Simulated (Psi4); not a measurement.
**PBE/6-31G(d) (spherical functions) run of AlSi2H5O (SMILES [SiH3][Al]1[O][SiH2]1)**

What is the vertical singlet–triplet gap of AlSi2H5O at PBE/6-31G* (spherical functions)? The job is set up through a Python script.

The results are computed with Psi4 1.11.

3 further runs of the same task are left out: 1 that didn't finish, 2 set aside as unsound or not needed.

**1. Starting point**

AlSi2H5O has 9 atoms, charge 0, and is taken as a singlet. As SMILES, `[SiH3][Al]1[O][SiH2]1`. The coordinates come from a PBE0-D4/def2-TZVP relaxation.

Bond lengths: Si1–Al2 2.450 Å, Al2–O3 1.745 Å, Al2–Si4 2.280 Å, O3–Si4 1.688 Å, Si1–H5 1.488 Å, Si1–H6 1.489 Å, Si1–H7 1.487 Å, Si4–H8 1.490 Å, Si4–H9 1.490 Å. Some angles: Si1–Al2–O3 129.7°, Si1–Al2–Si4 177.0°, O3–Al2–Si4 47.3°, Al2–O3–Si4 83.2°, Al2–Si4–O3 49.5°, Al2–Si1–H5 109.6°, Al2–Si1–H6 109.4°, Al2–Si1–H7 111.5°, Al2–Si4–H8 126.2°, Al2–Si4–H9 126.3°.

**2. Energy and gradient at PBE/6-31G(d) (spherical functions)**

File alh5osi2.xyz:

```xyz
9
AlH5OSi2
Si    -0.652900     1.717100    -1.334700
Al    -0.124900    -0.148900     0.162800
O      1.392700    -0.965300     0.434300
Si     0.478600    -1.877700     1.520900
H     -1.763800     1.326700    -2.244900
H     -1.100100     2.886400    -0.529300
H      0.526500     2.112800    -2.150200
H      0.403300    -3.327600     1.187000
H      0.929000    -1.770000     2.936900
```

File job.py:

```python
import psi4

psi4.set_memory(2200000000)
psi4.set_num_threads(1)
psi4.set_output_file('run.log', False)

with open('alh5osi2.xyz') as f:
    atoms = ''.join(f.readlines()[2:])
m = psi4.geometry('0 1\n' + atoms + 'symmetry c1')

psi4.set_options({
    'puream': True,
    'e_convergence': 1e-09,
    'd_convergence': 1e-08,
    'scf_type': 'pk',
    'dft_radial_points': 99,
    'dft_spherical_points': 590,
})

result, w = psi4.gradient('pbe/6-31G*', return_wfn=True)
print('gradient / Eh bohr^-1')
print(result.np.round(6))
print(f'energy = {w.energy():.10f} Eh')
```

Started as:

```sh
python job.py
```

run.log, shortened:

```text
[...]
  Running in c1 symmetry.
[...]
  Nuclear repulsion =  235.013438799962699
[...]
  Multiplicity = 1
[...]
  Nalpha       = 27
  Nbeta        = 27
[...]
    Number of basis functions: 78
[...]
   @RKS iter   1:  -898.69758869883469   -1.19711e-01   1.12376e-02 ADIIS/DIIS
[...]
   @RKS iter  13:  -899.07933523694464   -7.38964e-12   5.56689e-09 DIIS
[...]
    Orbital Energies [Eh]
    ---------------------
    Doubly Occupied:
       1A    -65.417034     2A    -65.405536     3A    -55.396408
       4A    -18.750968     5A     -5.061940     6A     -5.058253
       7A     -3.947126     8A     -3.474533     9A     -3.472183
      10A     -3.471234    11A     -3.468654    12A     -3.468382
      13A     -3.468244    14A     -2.553792    15A     -2.548365
      16A     -2.546988    17A     -0.867321    18A     -0.498151
      19A     -0.457066    20A     -0.365216    21A     -0.332494
      22A     -0.330380    23A     -0.324356    24A     -0.323514
      25A     -0.276062    26A     -0.258487    27A     -0.185979
[...]
  @RKS Final Energy:  -899.07933523694464
   => Energetics <=
    Nuclear Repulsion Energy =            235.0134387999626995
    One-Electron Energy =               -1714.7426408975866252
    Two-Electron Energy =                 651.0886884660427540
    DFT Exchange-Correlation Energy =     -70.4388216053633727
    Empirical Dispersion Energy =           0.0000000000000000
    VV10 Nonlocal Energy =                  0.0000000000000000
    Total Energy =                       -899.0793352369446438
[...]
 Multipole Moments:
 ------------------------------------------------------------------------------------
     Multipole            Electronic (a.u.)      Nuclear  (a.u.)        Total (a.u.)
 ------------------------------------------------------------------------------------
 L = 1.  Multiply by 2.5417464519 to convert [e a0] to [Debye]
 Dipole X            :          0.7666275           -1.3003205           -0.5336929
 Dipole Y            :         -1.7442233            2.1133963            0.3691729
 Dipole Z            :          1.3020201           -1.4718916           -0.1698715
 Magnitude           :                                                    0.6708004
[...]
  -Total Gradient:
     Atom            X                  Y                   Z
    ------   -----------------  -----------------  -----------------
       1       -0.001358825862     0.002768471898    -0.002073917621
       2        0.015579252416    -0.009362968930     0.003667228647
       3       -0.025214960105    -0.003877152823     0.011023349153
       4        0.010820904117     0.009819222991    -0.012020187472
       5        0.003575158528     0.000946868546     0.003080928116
       6        0.001486159763    -0.003930658056    -0.002287153218
       7       -0.003634398296    -0.001800112062     0.003050305641
       8        0.000300922260     0.005534369897     0.000907078386
       9       -0.001576561758    -0.000065720587    -0.005371200329
[...]
```

Standard output:

```text
gradient / Eh bohr^-1
[[-1.3590e-03  2.7680e-03 -2.0740e-03]
 [ 1.5579e-02 -9.3630e-03  3.6670e-03]
 [-2.5215e-02 -3.8770e-03  1.1023e-02]
 [ 1.0821e-02  9.8190e-03 -1.2020e-02]
 [ 3.5750e-03  9.4700e-04  3.0810e-03]
 [ 1.4860e-03 -3.9310e-03 -2.2870e-03]
 [-3.6340e-03 -1.8000e-03  3.0500e-03]
 [ 3.0100e-04  5.5340e-03  9.0700e-04]
 [-1.5770e-03 -6.6000e-05 -5.3710e-03]]
energy = -899.0793352369 Eh
```

Wall time 25 s (1 thread of AMD EPYC 7B13 (Zen 3), shared host); peak memory 1.1 GiB.

**3. The triplet: the energy at UPBE/6-31G(d) (spherical functions)**

alh5osi2.xyz is that of step 2.

File run.py:

```python
import psi4

psi4.set_memory(2200000000)
psi4.set_num_threads(1)
psi4.set_output_file('output.dat', False)

with open('alh5osi2.xyz') as f:
    atoms = ''.join(f.readlines()[2:])
geom = psi4.geometry('0 3\n' + atoms + 'symmetry c1\nno_reorient\nno_com')

psi4.set_options({
    'basis': '6-31G*',
    'reference': 'uks',
    'puream': True,
    'e_convergence': 1e-09,
    'd_convergence': 1e-08,
    'scf_type': 'pk',
    'dft_radial_points': 99,
    'dft_spherical_points': 590,
    'maxiter': 100,
})

energy_value = psi4.energy("PBE")
print(f'PBE energy: {energy_value:.10f} Eh')
for k, v in sorted(psi4.core.scalar_variables().items()):
    print(f'{k:45s} {v:18.10f}')
```

Started as:

```sh
python run.py
```

output.dat, shortened:

```text
[...]
  Running in c1 symmetry.
[...]
  Nuclear repulsion =  235.013438799962728
[...]
  Multiplicity = 3
[...]
  Nalpha       = 28
  Nbeta        = 26
[...]
    Number of basis functions: 78
[...]
   @UKS iter   1:  -898.67251712389361   -9.46390e-02   1.01488e-02 ADIIS/DIIS
[...]
   @UKS iter  25:  -898.98475810300010   -4.54747e-12   9.87343e-09 DIIS
[...]
   @S^2 Observed:                2.003934339E+00
[...]
    Orbital Energies [Eh]
    ---------------------
    Alpha Occupied:
       1A    -65.438819     2A    -65.391569     3A    -55.401874
       4A    -18.800866     5A     -5.086054     6A     -5.044443
       7A     -3.953451     8A     -3.499559     9A     -3.496896
      10A     -3.494288    11A     -3.455610    12A     -3.454428
      13A     -3.454134    14A     -2.558573    15A     -2.556170
      16A     -2.553802    17A     -0.913156    18A     -0.491560
      19A     -0.488654    20A     -0.406711    21A     -0.366946
      22A     -0.358179    23A     -0.313846    24A     -0.313345
      25A     -0.286908    26A     -0.283968    27A     -0.235026
      28A     -0.103506
    Alpha Virtual:
[...]
  @UKS Final Energy:  -898.98475810300010
   => Energetics <=
    Nuclear Repulsion Energy =            235.0134387999627279
    One-Electron Energy =               -1714.0937918987074227
    Two-Electron Energy =                 650.5291195159745712
    DFT Exchange-Correlation Energy =     -70.4335245202301365
    Empirical Dispersion Energy =           0.0000000000000000
    VV10 Nonlocal Energy =                  0.0000000000000000
    Total Energy =                       -898.9847581030001038
[...]
 Multipole Moments:
 ------------------------------------------------------------------------------------
     Multipole            Electronic (a.u.)      Nuclear  (a.u.)        Total (a.u.)
 ------------------------------------------------------------------------------------
 L = 1.  Multiply by 2.5417464519 to convert [e a0] to [Debye]
 Dipole X            :        -11.7898435           11.4755509           -0.3142927
 Dipole Y            :         19.8094403          -20.1788735           -0.3694332
 Dipole Z            :        -13.9624316           13.9784931            0.0160616
 Magnitude           :                                                    0.4853028
[...]
```

On the terminal:

```text
PBE energy: -898.9847581030 Eh
CURRENT ENERGY                                   -898.9847581030
CURRENT REFERENCE ENERGY                         -898.9847581030
DD SOLVATION ENERGY                                 0.0000000000
DFT FUNCTIONAL TOTAL ENERGY                      -898.9847581030
DFT TOTAL ENERGY                                 -898.9847581030
DFT VV10 ENERGY                                     0.0000000000
DFT XC ENERGY                                     -70.4335245202
GRID ELECTRONS ALPHA                               28.0000003330
GRID ELECTRONS BETA                                26.0000003616
GRID ELECTRONS TOTAL                               54.0000006946
NUCLEAR REPULSION ENERGY                          235.0134388000
ONE-ELECTRON ENERGY                             -1714.0937918987
PCM POLARIZATION ENERGY                             0.0000000000
PE ENERGY                                           0.0000000000
SCF ITERATION ENERGY                             -898.9847581030
SCF ITERATIONS                                     25.0000000000
SCF TOTAL ENERGY                                 -898.9847581030
TWO-ELECTRON ENERGY                               650.5291195160
XC GRID RADIAL POINTS                              99.0000000000
XC GRID SPHERICAL POINTS                          590.0000000000
XC GRID TOTAL POINTS                           499889.0000000000
```

Run time: 46 s. Hardware: 1 thread of AMD EPYC 7B13 (Zen 3), shared host; peak memory 1.1 GiB.

**4. Outcome**

Level: PBE/6-31G* (spherical functions).

| quantity | value |
| --- | --- |
| singlet: total energy | -899.07934 Eh |
| singlet: dipole moment | 1.71 D |
| singlet: HOMO energy | -5.06 eV |
| singlet: LUMO energy | -2.35 eV |
| singlet: HOMO–LUMO gap | 2.71 eV |
| singlet: largest force on an atom | 1.429 eV/Å |
| triplet: total energy | -898.98476 Eh |
| triplet: dipole moment | 1.23 D |
| triplet: HOMO energy (highest over α and β) | -2.82 eV |
| triplet: ⟨S²⟩ | 2.004 |
| vertical energy of the triplet above the singlet | 2.574 eV |

**Reading.** At this shape the triplet lies 2.57 eV (59 kcal/mol) above the singlet. The largest force (singlet) is 1.43 eV/Å: the shape isn't a stationary point for this species at this level.
